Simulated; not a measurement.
# An O vacancy in perovskite SrTiO3, 39 atoms, charge +2

Wanted: path and barrier of the jump (PBEsol and HSE06).

Method: density functional theory, PAW datasets, plane waves.

### Step 1. The system as built

39 atoms (8 Sr, 8 Ti, 23 O); a = 7.783 Å, b = 7.783 Å, c = 7.783 Å, α = 90.00°, β = 90.00°, γ = 90.00°. All atoms were shaken off their sites by about 0.02 Å along each axis; atoms next to an added one may be pushed further to make room. Defect site 1: (0.250, 0.250, 0.500).

Steps to follow: (2) PBEsol relaxation at the single k point (¼, ¼, ¼), on 1 × NVIDIA GB300 Max-Q with 8 threads of Arm Neoverse-V2; (3) HSE06 single point at the single k point (¼, ¼, ¼), on 1 × NVIDIA GB300 Max-Q with 8 threads of Arm Neoverse-V2; (4) PBEsol band at the single k point (¼, ¼, ¼), on 1 × NVIDIA GB300 Max-Q with 8 threads of Arm Neoverse-V2; (5) HSE06 single point at the single k point (¼, ¼, ¼), on 1 × NVIDIA GB300 Max-Q with 8 threads of Arm Neoverse-V2.

### Step 2. Relaxation of the positions (PBEsol)

The input, in.yaml:

```yaml
crystal:
  lattice:
    - [7.782821, 0.000000, 0.000000]
    - [0.000000, 7.782821, 0.000000]
    - [0.000000, 0.000000, 7.782821]
  atoms:
    - { symbol: Sr, position: [0.999817, 0.998412, 0.000016] }
    - { symbol: Sr, position: [0.001668, 0.003293, 0.496676] }
    - { symbol: Sr, position: [0.001166, 0.503681, 0.002817] }
    - { symbol: Sr, position: [0.998349, 0.498316, 0.498110] }
    - { symbol: Sr, position: [0.502263, 0.995848, 0.000908] }
    - { symbol: Sr, position: [0.503153, 0.002257, 0.496221] }
    - { symbol: Sr, position: [0.499205, 0.500295, 0.004668] }
    - { symbol: Sr, position: [0.502351, 0.498095, 0.497113] }
    - { symbol: Ti, position: [0.253987, 0.247785, 0.251287] }
    - { symbol: Ti, position: [0.250378, 0.251331, 0.745329] }
    - { symbol: Ti, position: [0.250849, 0.750078, 0.250679] }
    - { symbol: Ti, position: [0.252907, 0.753143, 0.748610] }
    - { symbol: Ti, position: [0.746585, 0.248904, 0.254116] }
    - { symbol: Ti, position: [0.749272, 0.246022, 0.746886] }
    - { symbol: Ti, position: [0.748508, 0.749942, 0.247812] }
    - { symbol: Ti, position: [0.752433, 0.745848, 0.749318] }
    - { symbol: O, position: [0.250073, 0.249284, 0.999847] }
    - { symbol: O, position: [0.249972, 0.750715, 0.001073] }
    - { symbol: O, position: [0.249528, 0.748309, 0.501489] }
    - { symbol: O, position: [0.749275, 0.248545, 0.997554] }
    - { symbol: O, position: [0.751880, 0.246783, 0.501727] }
    - { symbol: O, position: [0.749925, 0.750920, 0.000872] }
    - { symbol: O, position: [0.752044, 0.745875, 0.501282] }
    - { symbol: O, position: [0.001748, 0.251484, 0.251229] }
    - { symbol: O, position: [0.994918, 0.251023, 0.746834] }
    - { symbol: O, position: [0.001921, 0.749560, 0.247657] }
    - { symbol: O, position: [0.999969, 0.749049, 0.751491] }
    - { symbol: O, position: [0.500196, 0.252714, 0.250711] }
    - { symbol: O, position: [0.500275, 0.249436, 0.750692] }
    - { symbol: O, position: [0.499838, 0.746770, 0.252637] }
    - { symbol: O, position: [0.500541, 0.752708, 0.753374] }
    - { symbol: O, position: [0.252863, 0.001053, 0.251591] }
    - { symbol: O, position: [0.252096, 0.997072, 0.747848] }
    - { symbol: O, position: [0.250606, 0.498729, 0.248752] }
    - { symbol: O, position: [0.254198, 0.496761, 0.746631] }
    - { symbol: O, position: [0.752057, 0.000704, 0.251182] }
    - { symbol: O, position: [0.745483, 0.001180, 0.749850] }
    - { symbol: O, position: [0.749063, 0.500402, 0.250031] }
    - { symbol: O, position: [0.749759, 0.501633, 0.753344] }
  symmetry: { detect: false }
kpoints:
  mp_grid: { grid: [1, 1, 1], shift: [0.25, 0.25, 0.25] }
hamiltonian:
  xc: pbesol
total_charge: 2
scf:
  occupations: { method: fermi_dirac, width: 0.01 }
relax:
  f_tol: 0.03
  max_steps: 80
  escape_saddle: false
  adjacent_minimum: "off"
output:
  forces: true
  eigenvalues: true
  populations: true
  charged_corrections: { epsilon: 300 }
```

Launch:

```console
$ dft run in.yaml --threads 8 --pin off --max-ram 118750MiB --runs-dir r --events-out ev --progress --plain --backend cuda --devices 0,
```

The log of this run was not kept. Its report gave:

| item | value |
| --- | --- |
| plane waves | 9171 |
| k points | 1 |
| bands | 195 |
| electrons | 312 |
| SCF iterations of the last step | 6 |
| free energy (eV) | -60718.4744 |
| E at zero smearing (eV) | -60718.4744 |
| Fermi energy (eV) | 10.906 |
| largest force (eV/Å) | 0.028 on atom 9 |
| monopole term (eV) | 0.035 |

Run time: 4.9 s. Hardware: 1 × NVIDIA GB300 Max-Q with 8 threads of Arm Neoverse-V2, shared host; peak host memory 1.9 GiB.

Recorded steps of the relaxation:

```
accepted step  energy change (eV)  largest force component (eV/Å)  SCF cycles
            1               0.000                           5.138           6
            2              -1.974                           1.678           7
            3              -2.291                           1.195           6
            4              -2.338                           0.164           6
            5              -2.339                           0.183           6
            6              -2.346                           0.054           6
            7              -2.346                           0.024           6
```

Largest shifts, less the median shift:

```
atom  shift (Å)      dx      dy      dz
 O29      0.172  -0.067  -0.013  -0.158
Ti10      0.170   0.004  -0.005   0.170
 O32      0.163  -0.005   0.055   0.154
 O24      0.163   0.052   0.003   0.154
 O34      0.159   0.010  -0.033   0.156
 O28      0.148  -0.042  -0.008   0.141
 O35      0.137  -0.047  -0.041  -0.121
 O33      0.136  -0.032   0.062  -0.116
```

Distances from the vacant site:

```
atom  before (Å)  after (Å)  own shift (Å)
 Ti9       1.936      2.072          0.140
Ti10       1.909      2.073          0.164
 O24       2.735      2.592          0.158
 O35       2.715      2.596          0.141
 O32       2.737      2.596          0.157
 O29       2.757      2.598          0.176
 O34       2.752      2.623          0.154
 O25       2.763      2.623          0.143
```

At the single k point (¼, ¼, ¼) the filled levels end at 9.619 eV and the empty ones begin at 12.192 eV, a spacing of 2.57 eV. This point lies off Γ, so the spacing can exceed the gap by much.

### Step 3. Single point with HSE06

The input, in.yaml:

```yaml
crystal:
  lattice:
    - [7.782821, 0.000000, 0.000000]
    - [0.000000, 7.782821, 0.000000]
    - [0.000000, 0.000000, 7.782821]
  atoms:
    - { symbol: Sr, position: [0.991432, 0.990291, 0.999237] }
    - { symbol: Sr, position: [0.991965, 0.990969, 0.497600] }
    - { symbol: Sr, position: [0.991838, 0.507867, 0.999478] }
    - { symbol: Sr, position: [0.991834, 0.508249, 0.499789] }
    - { symbol: Sr, position: [0.508652, 0.991146, 0.999668] }
    - { symbol: Sr, position: [0.509132, 0.990920, 0.499835] }
    - { symbol: Sr, position: [0.509484, 0.508562, 0.000263] }
    - { symbol: Sr, position: [0.509011, 0.507897, 0.501830] }
    - { symbol: Ti, position: [0.249723, 0.248506, 0.233768] }
    - { symbol: Ti, position: [0.251474, 0.250443, 0.766321] }
    - { symbol: Ti, position: [0.250173, 0.746938, 0.253379] }
    - { symbol: Ti, position: [0.250238, 0.752002, 0.745538] }
    - { symbol: Ti, position: [0.748103, 0.249337, 0.253300] }
    - { symbol: Ti, position: [0.752948, 0.249234, 0.745470] }
    - { symbol: Ti, position: [0.749831, 0.748966, 0.249296] }
    - { symbol: Ti, position: [0.750607, 0.749583, 0.750172] }
    - { symbol: O, position: [0.251013, 0.249361, 0.000082] }
    - { symbol: O, position: [0.250900, 0.749531, 0.000192] }
    - { symbol: O, position: [0.250459, 0.749473, 0.500064] }
    - { symbol: O, position: [0.750472, 0.249802, 0.000282] }
    - { symbol: O, position: [0.750782, 0.249961, 0.500129] }
    - { symbol: O, position: [0.750503, 0.749881, 0.000119] }
    - { symbol: O, position: [0.750750, 0.749736, 0.500152] }
    - { symbol: O, position: [0.009008, 0.251691, 0.270192] }
    - { symbol: O, position: [0.005952, 0.247908, 0.732463] }
    - { symbol: O, position: [0.001699, 0.750615, 0.248254] }
    - { symbol: O, position: [0.000499, 0.748866, 0.752316] }
    - { symbol: O, position: [0.495392, 0.251562, 0.268072] }
    - { symbol: O, position: [0.492231, 0.247575, 0.729605] }
    - { symbol: O, position: [0.500763, 0.750467, 0.248219] }
    - { symbol: O, position: [0.499570, 0.748941, 0.751641] }
    - { symbol: O, position: [0.252751, 0.007953, 0.270499] }
    - { symbol: O, position: [0.248475, 0.004902, 0.732083] }
    - { symbol: O, position: [0.252358, 0.494335, 0.267916] }
    - { symbol: O, position: [0.248646, 0.491284, 0.730223] }
    - { symbol: O, position: [0.751485, 0.000711, 0.248447] }
    - { symbol: O, position: [0.749919, 0.999866, 0.752319] }
    - { symbol: O, position: [0.751600, 0.499792, 0.248189] }
    - { symbol: O, position: [0.749449, 0.498837, 0.751865] }
  symmetry: { detect: false }
kpoints:
  mp_grid: { grid: [1, 1, 1], shift: [0.25, 0.25, 0.25] }
hamiltonian:
  xc: hse06
total_charge: 2
scf:
  occupations: { method: fermi_dirac, width: 0.01 }
output:
  forces: true
  eigenvalues: true
  populations: true
  charged_corrections: { epsilon: 300 }
  eigenstates: { kpoints: [[0.25, 0.25, 0.25]], e_range: [-6.0, 6.0], localisation: true }
```

Launch:

```console
$ dft run in.yaml --threads 8 --pin off --max-ram 118750MiB --runs-dir r --events-out ev --progress --plain --backend cuda --devices 0,
```

The log of this run was not kept. Its report gave:

```csv
item,value
plane waves,9171
k points,1
bands,195
electrons,312
SCF iterations,21
outer exchange loops,3
free energy (eV),-61504.0390
E at zero smearing (eV),-61504.0390
Fermi energy (eV),10.789
largest force (eV/Å),0.210 on atom 9
monopole term (eV),0.035
```

It took 9.3 s on 1 × NVIDIA GB300 Max-Q with 8 threads of Arm Neoverse-V2, shared host; peak host memory 2.5 GiB.

At the single k point (¼, ¼, ¼) the filled levels end at 8.721 eV and the empty ones begin at 12.856 eV, a spacing of 4.14 eV. This point lies off Γ, so the spacing can exceed the gap by much.

Frontier states and how far they spread:

```
level (eV)  spin  filling  atoms sharing it  main element  its share  largest atom
     -0.15  both     2.00              14.2             O       0.96    O23 (0.12)
     -0.14  both     2.00              21.9             O       0.96             –
     -0.04  both     2.00              16.9             O       0.97             –
      0.00  both     2.00              22.2             O       0.98             –
      4.14  both     0.00              10.7            Ti       0.71   Ti10 (0.18)
      4.25  both     0.00               9.3            Ti       0.76   Ti10 (0.19)
      4.27  both     0.00              13.2            Ti       0.75   Ti16 (0.12)
      4.35  both     0.00              12.8            Ti       0.75   Ti16 (0.13)
```

On these atoms HSE06 leaves forces up to 0.21 eV/Å (on Ti9), as they were relaxed at another level of theory (and may have been on other k points).

### Step 4. Elastic band between the two sites

Edit in.yaml of step 3 so:

```diff
@@ -49,3 +49,3 @@
 hamiltonian:
-  xc: hse06
+  xc: pbesol
 total_charge: 2
@@ -53,7 +53,46 @@
   occupations: { method: fermi_dirac, width: 0.01 }
-output:
-  forces: true
-  eigenvalues: true
-  populations: true
-  charged_corrections: { epsilon: 300 }
-  eigenstates: { kpoints: [[0.25, 0.25, 0.25]], e_range: [-6.0, 6.0], localisation: true }
+neb:
+  images: 5
+  f_tol: 0.06
+  max_iterations: 90
+  relax_end_points: true
+  final_atoms:
+    - { symbol: Sr, position: [0.991432, 0.990291, 0.999237] }
+    - { symbol: Sr, position: [0.991965, 0.990969, 0.497600] }
+    - { symbol: Sr, position: [0.991838, 0.507867, 0.999478] }
+    - { symbol: Sr, position: [0.991834, 0.508249, 0.499789] }
+    - { symbol: Sr, position: [0.508652, 0.991146, 0.999668] }
+    - { symbol: Sr, position: [0.509132, 0.990920, 0.499835] }
+    - { symbol: Sr, position: [0.509484, 0.508562, 0.000263] }
+    - { symbol: Sr, position: [0.509011, 0.507897, 0.501830] }
+    - { symbol: Ti, position: [0.249723, 0.248506, 0.233768] }
+    - { symbol: Ti, position: [0.251474, 0.250443, 0.766321] }
+    - { symbol: Ti, position: [0.250173, 0.746938, 0.253379] }
+    - { symbol: Ti, position: [0.250238, 0.752002, 0.745538] }
+    - { symbol: Ti, position: [0.748103, 0.249337, 0.253300] }
+    - { symbol: Ti, position: [0.752948, 0.249234, 0.745470] }
+    - { symbol: Ti, position: [0.749831, 0.748966, 0.249296] }
+    - { symbol: Ti, position: [0.750607, 0.749583, 0.750172] }
+    - { symbol: O, position: [0.251013, 0.249361, 0.000082] }
+    - { symbol: O, position: [0.250900, 0.749531, 0.000192] }
+    - { symbol: O, position: [0.250459, 0.749473, 0.500064] }
+    - { symbol: O, position: [0.750472, 0.249802, 0.000282] }
+    - { symbol: O, position: [0.750782, 0.249961, 0.500129] }
+    - { symbol: O, position: [0.750503, 0.749881, 0.000119] }
+    - { symbol: O, position: [0.750750, 0.749736, 0.500152] }
+    - { symbol: O, position: [0.250000, 0.250000, 0.500000] }
+    - { symbol: O, position: [0.005952, 0.247908, 0.732463] }
+    - { symbol: O, position: [0.001699, 0.750615, 0.248254] }
+    - { symbol: O, position: [0.000499, 0.748866, 0.752316] }
+    - { symbol: O, position: [0.495392, 0.251562, 0.268072] }
+    - { symbol: O, position: [0.492231, 0.247575, 0.729605] }
+    - { symbol: O, position: [0.500763, 0.750467, 0.248219] }
+    - { symbol: O, position: [0.499570, 0.748941, 0.751641] }
+    - { symbol: O, position: [0.252751, 0.007953, 0.270499] }
+    - { symbol: O, position: [0.248475, 0.004902, 0.732083] }
+    - { symbol: O, position: [0.252358, 0.494335, 0.267916] }
+    - { symbol: O, position: [0.248646, 0.491284, 0.730223] }
+    - { symbol: O, position: [0.751485, 0.000711, 0.248447] }
+    - { symbol: O, position: [0.749919, 0.999866, 0.752319] }
+    - { symbol: O, position: [0.751600, 0.499792, 0.248189] }
+    - { symbol: O, position: [0.749449, 0.498837, 0.751865] }
```

Launch:

```console
$ dft run in.yaml --threads 8 --pin off --max-ram 118750MiB --runs-dir r --events-out ev --progress --plain --backend cuda --devices 0,
```

Only the run's report was kept, not its log:

```csv
item,value
plane waves,9171
k points,1
bands,195
electrons,312
SCF iterations of the last step,6
free energy (eV),-60717.9975
E at zero smearing (eV),-60717.9975
Fermi energy (eV),10.897
largest force (eV/Å),0.023 on atom 30
```

It took 34 s on 1 × NVIDIA GB300 Max-Q with 8 threads of Arm Neoverse-V2, shared host; peak host memory 2.2 GiB.

The converged band, image by image:

```
image  path (Å)  energy (eV)  O24: x      y  z (Å)
    0      0.00        0.000   0.078  1.973  2.116
    1      0.50        0.076   0.193  1.957  2.414
    2      1.00        0.341   0.462  1.949  2.758
    3      1.51        0.483   0.786  1.942  3.107
    4      2.01        0.341   1.135  1.936  3.430
    5      2.51        0.076   1.479  1.928  3.699
    6      3.01        0.000   1.777  1.913  3.813
```

At the highest image the nearest atoms to O24 are Ti9 at 1.75 Å, Sr4 at 2.36 Å, Sr2 at 2.36 Å, O32 at 2.65 Å, O34 at 2.65 Å.

The barrier read from these images is 0.48 eV, at the single k point (¼, ¼, ¼) in a cell of 39 atoms; the order of the top was left open.

### Step 5. HSE06 on the same atoms

The input, in.yaml:

```yaml
crystal:
  lattice:
    - [7.782821, 0.000000, 0.000000]
    - [0.000000, 7.782821, 0.000000]
    - [0.000000, 0.000000, 7.782821]
  atoms:
    - { symbol: Sr, position: [0.994117, 0.987707, 0.994099] }
    - { symbol: Sr, position: [0.993472, 0.986637, 0.505498] }
    - { symbol: Sr, position: [0.995614, 0.512037, 0.992955] }
    - { symbol: Sr, position: [0.994605, 0.512517, 0.506663] }
    - { symbol: Sr, position: [0.505593, 0.988244, 0.994644] }
    - { symbol: Sr, position: [0.507157, 0.987092, 0.504506] }
    - { symbol: Sr, position: [0.505474, 0.510891, 0.994507] }
    - { symbol: Sr, position: [0.506017, 0.511428, 0.505998] }
    - { symbol: Ti, position: [0.259761, 0.249569, 0.240372] }
    - { symbol: Ti, position: [0.241979, 0.251196, 0.768043] }
    - { symbol: Ti, position: [0.251375, 0.749568, 0.248739] }
    - { symbol: Ti, position: [0.250933, 0.752864, 0.746532] }
    - { symbol: Ti, position: [0.732071, 0.247933, 0.258134] }
    - { symbol: Ti, position: [0.750163, 0.249564, 0.749940] }
    - { symbol: Ti, position: [0.753581, 0.746272, 0.249180] }
    - { symbol: Ti, position: [0.750333, 0.749569, 0.749780] }
    - { symbol: O, position: [0.221812, 0.249404, 0.001105] }
    - { symbol: O, position: [0.253268, 0.748514, 0.989177] }
    - { symbol: O, position: [0.254726, 0.748731, 0.493465] }
    - { symbol: O, position: [0.752348, 0.250968, 0.009597] }
    - { symbol: O, position: [0.750940, 0.250795, 0.503761] }
    - { symbol: O, position: [0.751649, 0.749928, 0.000380] }
    - { symbol: O, position: [0.749647, 0.750113, 0.499920] }
    - { symbol: O, position: [0.100990, 0.249589, 0.399155] }
    - { symbol: O, position: [0.996365, 0.248289, 0.749222] }
    - { symbol: O, position: [0.006657, 0.750351, 0.245391] }
    - { symbol: O, position: [0.000207, 0.749076, 0.750486] }
    - { symbol: O, position: [0.499015, 0.249673, 0.278369] }
    - { symbol: O, position: [0.490536, 0.248224, 0.747736] }
    - { symbol: O, position: [0.510945, 0.750665, 0.246866] }
    - { symbol: O, position: [0.499746, 0.749164, 0.748469] }
    - { symbol: O, position: [0.263859, 0.999946, 0.234901] }
    - { symbol: O, position: [0.247912, 0.004552, 0.729971] }
    - { symbol: O, position: [0.265272, 0.499178, 0.236211] }
    - { symbol: O, position: [0.247579, 0.491773, 0.728429] }
    - { symbol: O, position: [0.771739, 0.007367, 0.252498] }
    - { symbol: O, position: [0.747038, 0.998726, 0.753163] }
    - { symbol: O, position: [0.770103, 0.494585, 0.252267] }
    - { symbol: O, position: [0.747016, 0.500414, 0.753039] }
  symmetry: { detect: false }
kpoints:
  mp_grid: { grid: [1, 1, 1], shift: [0.25, 0.25, 0.25] }
hamiltonian:
  xc: hse06
total_charge: 2
scf:
  occupations: { method: fermi_dirac, width: 0.01 }
output:
  forces: true
  eigenvalues: true
  populations: true
  charged_corrections: { epsilon: 300 }
  eigenstates: { kpoints: [[0.25, 0.25, 0.25]], e_range: [-6.0, 6.0], localisation: true }
```

Launch:

```console
$ dft run in.yaml --threads 8 --pin off --max-ram 118750MiB --runs-dir r --events-out ev --progress --plain --backend cuda --devices 0,
```

The log of this run was not kept. Its report gave:

```csv
item,value
plane waves,9171
k points,1
bands,195
electrons,312
SCF iterations,21
outer exchange loops,2
free energy (eV),-61503.5163
E at zero smearing (eV),-61503.5163
Fermi energy (eV),10.799
largest force (eV/Å),0.528 on atom 24
monopole term (eV),0.035
```

It took 8.9 s on 1 × NVIDIA GB300 Max-Q with 8 threads of Arm Neoverse-V2, shared host; peak host memory 2.5 GiB.

At the single k point (¼, ¼, ¼) the filled levels end at 8.651 eV and the empty ones begin at 12.946 eV, a spacing of 4.29 eV. This point lies off Γ, so the spacing can exceed the gap by much.

The states next to the gap (eigenstates.tsv), from the top filled level:

```
level (eV)  spin  filling  atoms sharing it  main element  its share  largest atom
     -0.18  both     2.00              13.9             O       0.96    O19 (0.10)
     -0.13  both     2.00              20.8             O       0.96             –
     -0.09  both     2.00              16.6             O       0.96             –
      0.00  both     2.00              19.2             O       0.97             –
      4.29  both     0.00              12.9            Ti       0.76   Ti16 (0.12)
      4.36  both     0.00              11.2            Ti       0.75   Ti16 (0.17)
      4.40  both     0.00              10.2            Ti       0.75   Ti16 (0.19)
      4.46  both     0.00              13.0            Ti       0.77   Ti12 (0.11)
```

### Step 6. Outcome

```
                   level         time  top filled to lowest empty (eV)
      PBEsol, relaxation  4.9 s (GPU)                             2.57
                   HSE06  9.3 s (GPU)                             4.14
HSE06, at the band's top  8.9 s (GPU)                             4.29
```

```
                   quantity                             value
                 relaxation  7 recorded steps, 2.35 eV gained
              largest shift     0.17 Å (O29 and others alike)
barrier forwards, backwards                     0.48, 0.48 eV
                       jump                       O by 2.40 Å
            band iterations                                12
    top less start by HSE06                           0.52 eV
```

**What this shows.** Relaxation gains 2.35 eV, with shifts up to 0.17 Å (O29 and others alike). Part of this undoes the random shake of the start. The PBEsol barrier is 0.48 eV forwards and 0.48 eV back, about 19 times kT at 300 K, without charge corrections. The cell's size and k points aren't converged for it. The program's check left the order of the top open. On the same two geometries HSE06 gives 0.52 eV. At the same k points, PBEsol gives a spacing 1.56 eV smaller than the 4.14 eV of HSE06. In a defect cell this spacing can involve defect levels, so it need not be the gap.
